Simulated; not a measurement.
# Ge63P (Ge with 1 of 64 sites taken by P): the cost of one run

Computed with an electronic-structure code (DFT LDA, scalar-relativistic, plane waves, PAW, and further levels as typed in the inputs, unless a step's input says otherwise).

## (1) The system as given

Symmetry: P1, No. 1, triclinic system. The conventional cell has a = 11.243 Å, b = 11.243 Å, c = 11.243 Å, α = 90.00°, β = 90.00°, γ = 90.00°. P (site symmetry 1) has 4 Ge at 2.41 to 2.45 Å in its first shell of neighbours. Ge (site symmetry 1) has 4 Ge at 2.42 to 2.45 Å in its first shell of neighbours. Ge (site symmetry 1) is surrounded by 4 Ge at 2.43 to 2.45 Å. Ge (site symmetry 1) has 4 Ge at 2.42 to 2.43 Å in its first shell of neighbours. Ge (site symmetry 1) is surrounded by 1 P at 2.41 Å and 3 Ge at 2.42 to 2.45 Å. Ge (site symmetry 1) is surrounded by 4 Ge at 2.39 to 2.45 Å. Around Ge (site symmetry 1) lie 4 Ge at 2.43 to 2.46 Å. Only part of the 64 independent sites is listed.

Coordinates:

```cif
data_structure
_symmetry_space_group_name_H-M 'P1'
_symmetry_Int_Tables_number 1
_cell_length_a 11.2434
_cell_length_b 11.2434
_cell_length_c 11.2434
_cell_angle_alpha 90.000
_cell_angle_beta 90.000
_cell_angle_gamma 90.000
_cell_volume 1421.32
loop_
_atom_site_label
_atom_site_type_symbol
_atom_site_symmetry_multiplicity
_atom_site_Wyckoff_symbol
_atom_site_fract_x
_atom_site_fract_y
_atom_site_fract_z
_atom_site_occupancy
P1 P 1 a 0.00039 0.99971 0.00216 1
Ge1 Ge 1 a 0.99978 0.25010 0.25141 1
Ge2 Ge 1 a 0.24919 0.99947 0.25017 1
Ge3 Ge 1 a 0.24971 0.24894 0.99982 1
Ge4 Ge 1 a 0.12468 0.12554 0.12352 1
Ge5 Ge 1 a 0.12438 0.37602 0.37665 1
Ge6 Ge 1 a 0.37366 0.12557 0.37413 1
Ge7 Ge 1 a 0.37424 0.37422 0.12462 1
Ge8 Ge 1 a 0.00089 0.00063 0.50005 1
Ge9 Ge 1 a 0.99968 0.25000 0.74991 1
Ge10 Ge 1 a 0.25071 0.99944 0.74999 1
Ge11 Ge 1 a 0.24991 0.24995 0.50022 1
Ge12 Ge 1 a 0.12518 0.12619 0.62492 1
Ge13 Ge 1 a 0.12639 0.37473 0.87458 1
Ge14 Ge 1 a 0.37509 0.12532 0.87524 1
Ge15 Ge 1 a 0.37615 0.37601 0.62544 1
Ge16 Ge 1 a 0.99970 0.49991 0.00126 1
Ge17 Ge 1 a 0.00020 0.74883 0.24939 1
Ge18 Ge 1 a 0.24949 0.50102 0.24990 1
Ge19 Ge 1 a 0.25201 0.75058 0.00011 1
Ge20 Ge 1 a 0.12461 0.62586 0.12479 1
Ge21 Ge 1 a 0.12427 0.87551 0.37501 1
Ge22 Ge 1 a 0.37606 0.62493 0.37246 1
Ge23 Ge 1 a 0.37570 0.87333 0.12637 1
Ge24 Ge 1 a 0.00162 0.49962 0.49896 1
Ge25 Ge 1 a 0.99876 0.75078 0.74982 1
Ge26 Ge 1 a 0.24947 0.49978 0.75186 1
Ge27 Ge 1 a 0.25031 0.75066 0.50069 1
Ge28 Ge 1 a 0.12591 0.62594 0.62437 1
Ge29 Ge 1 a 0.12481 0.87432 0.87437 1
Ge30 Ge 1 a 0.37602 0.62455 0.87493 1
Ge31 Ge 1 a 0.37438 0.87447 0.62570 1
Ge32 Ge 1 a 0.49960 0.99957 0.00044 1
Ge33 Ge 1 a 0.50045 0.25070 0.25015 1
Ge34 Ge 1 a 0.74844 0.00056 0.25044 1
Ge35 Ge 1 a 0.75091 0.24925 0.00224 1
Ge36 Ge 1 a 0.62390 0.12565 0.12504 1
Ge37 Ge 1 a 0.62457 0.37573 0.37475 1
Ge38 Ge 1 a 0.87292 0.12396 0.37541 1
Ge39 Ge 1 a 0.87699 0.37368 0.12498 1
Ge40 Ge 1 a 0.50129 0.00054 0.49967 1
Ge41 Ge 1 a 0.49874 0.24842 0.74933 1
Ge42 Ge 1 a 0.74967 0.99800 0.74849 1
Ge43 Ge 1 a 0.75027 0.24964 0.49933 1
Ge44 Ge 1 a 0.62464 0.12428 0.62582 1
Ge45 Ge 1 a 0.62646 0.37684 0.87563 1
Ge46 Ge 1 a 0.87566 0.12630 0.87655 1
Ge47 Ge 1 a 0.87630 0.37608 0.62444 1
Ge48 Ge 1 a 0.49858 0.50078 0.99992 1
Ge49 Ge 1 a 0.49995 0.74921 0.24884 1
Ge50 Ge 1 a 0.75125 0.50041 0.24905 1
Ge51 Ge 1 a 0.75035 0.75027 0.00046 1
Ge52 Ge 1 a 0.62699 0.62497 0.12386 1
Ge53 Ge 1 a 0.62503 0.87443 0.37549 1
Ge54 Ge 1 a 0.87519 0.62531 0.37450 1
Ge55 Ge 1 a 0.87537 0.87455 0.12546 1
Ge56 Ge 1 a 0.49973 0.49901 0.50044 1
Ge57 Ge 1 a 0.49937 0.75128 0.75039 1
Ge58 Ge 1 a 0.75042 0.50009 0.74995 1
Ge59 Ge 1 a 0.74788 0.75109 0.49928 1
Ge60 Ge 1 a 0.62585 0.62443 0.62487 1
Ge61 Ge 1 a 0.62480 0.87408 0.87485 1
Ge62 Ge 1 a 0.87542 0.62463 0.87388 1
Ge63 Ge 1 a 0.87449 0.87522 0.62602 1
```

## (2) Relaxing cell and atoms: Ge63P defect cell, no spin

File input.yaml:

```yaml
crystal:
  lattice:
    - [11.2434, 0.0, 0.0]
    - [0.0, 11.2434, 0.0]
    - [0.0, 0.0, 11.2434]
  atoms:
    - { symbol: P, position: [0.0003924324, -0.0002942794, 0.0021619538] }
    - { symbol: Ge, position: [-0.0002242134, 0.2500974882, 0.2514074756] }
    - { symbol: Ge, position: [0.249191319, -0.000526208, 0.2501668563] }
    - { symbol: Ge, position: [0.2497066101, 0.2489391424, -0.0001822194] }
    - { symbol: Ge, position: [0.1246808537, 0.1255367341, 0.1235193193] }
    - { symbol: Ge, position: [0.1243772533, 0.3760240595, 0.37665193] }
    - { symbol: Ge, position: [0.3736559408, 0.1255735343, 0.3741278369] }
    - { symbol: Ge, position: [0.3742379057, 0.3742245413, 0.1246242169] }
    - { symbol: Ge, position: [0.0008862442, 0.0006336351, 0.5000526035] }
    - { symbol: Ge, position: [-0.0003231326, 0.2500029251, 0.7499057843] }
    - { symbol: Ge, position: [0.2507053501, -0.0005617266, 0.7499944902] }
    - { symbol: Ge, position: [0.2499101094, 0.2499534766, 0.5002216568] }
    - { symbol: Ge, position: [0.125175801, 0.1261872286, 0.6249227319] }
    - { symbol: Ge, position: [0.1263888435, 0.3747279711, 0.8745751006] }
    - { symbol: Ge, position: [0.3750895976, 0.1253161308, 0.8752397962] }
    - { symbol: Ge, position: [0.376149086, 0.3760133438, 0.6254397606] }
    - { symbol: Ge, position: [-0.0002991411, 0.4999105125, 0.0012570913] }
    - { symbol: Ge, position: [0.0001967858, 0.7488341844, 0.2493866933] }
    - { symbol: Ge, position: [0.2494863536, 0.5010247832, 0.2499046872] }
    - { symbol: Ge, position: [0.2520101631, 0.7505840044, 0.0001110045] }
    - { symbol: Ge, position: [0.1246124803, 0.6258646667, 0.1247859089] }
    - { symbol: Ge, position: [0.1242670158, 0.8755053033, 0.3750113474] }
    - { symbol: Ge, position: [0.3760575633, 0.6249345453, 0.372456563] }
    - { symbol: Ge, position: [0.3757020709, 0.8733299172, 0.1263685861] }
    - { symbol: Ge, position: [0.0016199412, 0.4996201937, 0.4989641017] }
    - { symbol: Ge, position: [-0.0012425726, 0.7507761483, 0.7498202339] }
    - { symbol: Ge, position: [0.2494678123, 0.4997834999, 0.7518575473] }
    - { symbol: Ge, position: [0.2503085538, 0.7506632575, 0.5006909899] }
    - { symbol: Ge, position: [0.1259057946, 0.6259439773, 0.6243681036] }
    - { symbol: Ge, position: [0.1248086097, 0.8743233717, 0.8743674838] }
    - { symbol: Ge, position: [0.3760152692, 0.6245537333, 0.8749296019] }
    - { symbol: Ge, position: [0.3743837929, 0.8744722212, 0.6257010672] }
    - { symbol: Ge, position: [0.4996038298, -0.0004288028, 0.0004389755] }
    - { symbol: Ge, position: [0.5004451388, 0.2507047891, 0.2501518797] }
    - { symbol: Ge, position: [0.7484402042, 0.0005605924, 0.2504432193] }
    - { symbol: Ge, position: [0.7509055425, 0.2492471418, 0.0022420332] }
    - { symbol: Ge, position: [0.6239039026, 0.12564656, 0.1250408731] }
    - { symbol: Ge, position: [0.624566739, 0.3757258768, 0.374749693] }
    - { symbol: Ge, position: [0.872922673, 0.1239618101, 0.375407046] }
    - { symbol: Ge, position: [0.8769904705, 0.3736825523, 0.1249849287] }
    - { symbol: Ge, position: [0.5012902979, 0.0005397569, 0.4996659188] }
    - { symbol: Ge, position: [0.4987353251, 0.248415825, 0.7493348046] }
    - { symbol: Ge, position: [0.7496723326, -0.0020003897, 0.7484936273] }
    - { symbol: Ge, position: [0.7502700682, 0.2496362378, 0.4993286456] }
    - { symbol: Ge, position: [0.6246375481, 0.1242772429, 0.6258249428] }
    - { symbol: Ge, position: [0.6264585927, 0.3768442958, 0.8756313018] }
    - { symbol: Ge, position: [0.8756645255, 0.1263012927, 0.8765461949] }
    - { symbol: Ge, position: [0.8763031689, 0.3760782178, 0.6244355333] }
    - { symbol: Ge, position: [0.4985772111, 0.5007801491, -8.34556e-05] }
    - { symbol: Ge, position: [0.4999504856, 0.7492089397, 0.2488429199] }
    - { symbol: Ge, position: [0.751247102, 0.5004136658, 0.2490527486] }
    - { symbol: Ge, position: [0.7503472443, 0.7502718041, 0.0004641385] }
    - { symbol: Ge, position: [0.6269862949, 0.6249691356, 0.1238618895] }
    - { symbol: Ge, position: [0.6250325014, 0.8744251236, 0.3754879021] }
    - { symbol: Ge, position: [0.8751872587, 0.6253081824, 0.3744956586] }
    - { symbol: Ge, position: [0.8753679303, 0.8745461728, 0.125460056] }
    - { symbol: Ge, position: [0.4997322828, 0.4990052774, 0.5004433922] }
    - { symbol: Ge, position: [0.4993719926, 0.7512842033, 0.75039397] }
    - { symbol: Ge, position: [0.750415982, 0.5000901371, 0.7499472117] }
    - { symbol: Ge, position: [0.7478772455, 0.7510870115, 0.499276098] }
    - { symbol: Ge, position: [0.6258505095, 0.6244321019, 0.6248727018] }
    - { symbol: Ge, position: [0.6248006032, 0.8740763512, 0.8748472801] }
    - { symbol: Ge, position: [0.8754236674, 0.6246316254, 0.8738757108] }
    - { symbol: Ge, position: [0.874490176, 0.8752221902, 0.6260203338] }
scf:
  occupations: { method: gaussian, width: 0.05 }
output:
  forces: true
  stress: false
  eigenvalues: true
hamiltonian:
  xc: lda
relax:
  f_tol: 0.01
  max_steps: 80
  cell: { stress_tol: 0.03, fix: [shape] }
kpoints:
  mp_grid: { grid: [2, 2, 2] }
```

Started as:

```
dft run input.yaml --threads 8 --pin off --max-ram 24576MiB --backend cpu --events-out ev --progress --plain --runs-dir out
```

What time and memory should one allow on 8 threads of Intel Xeon at 2.50GHz (Skylake/Cascade Lake), shared host?

About 27 min, with a peak of 17 GiB.
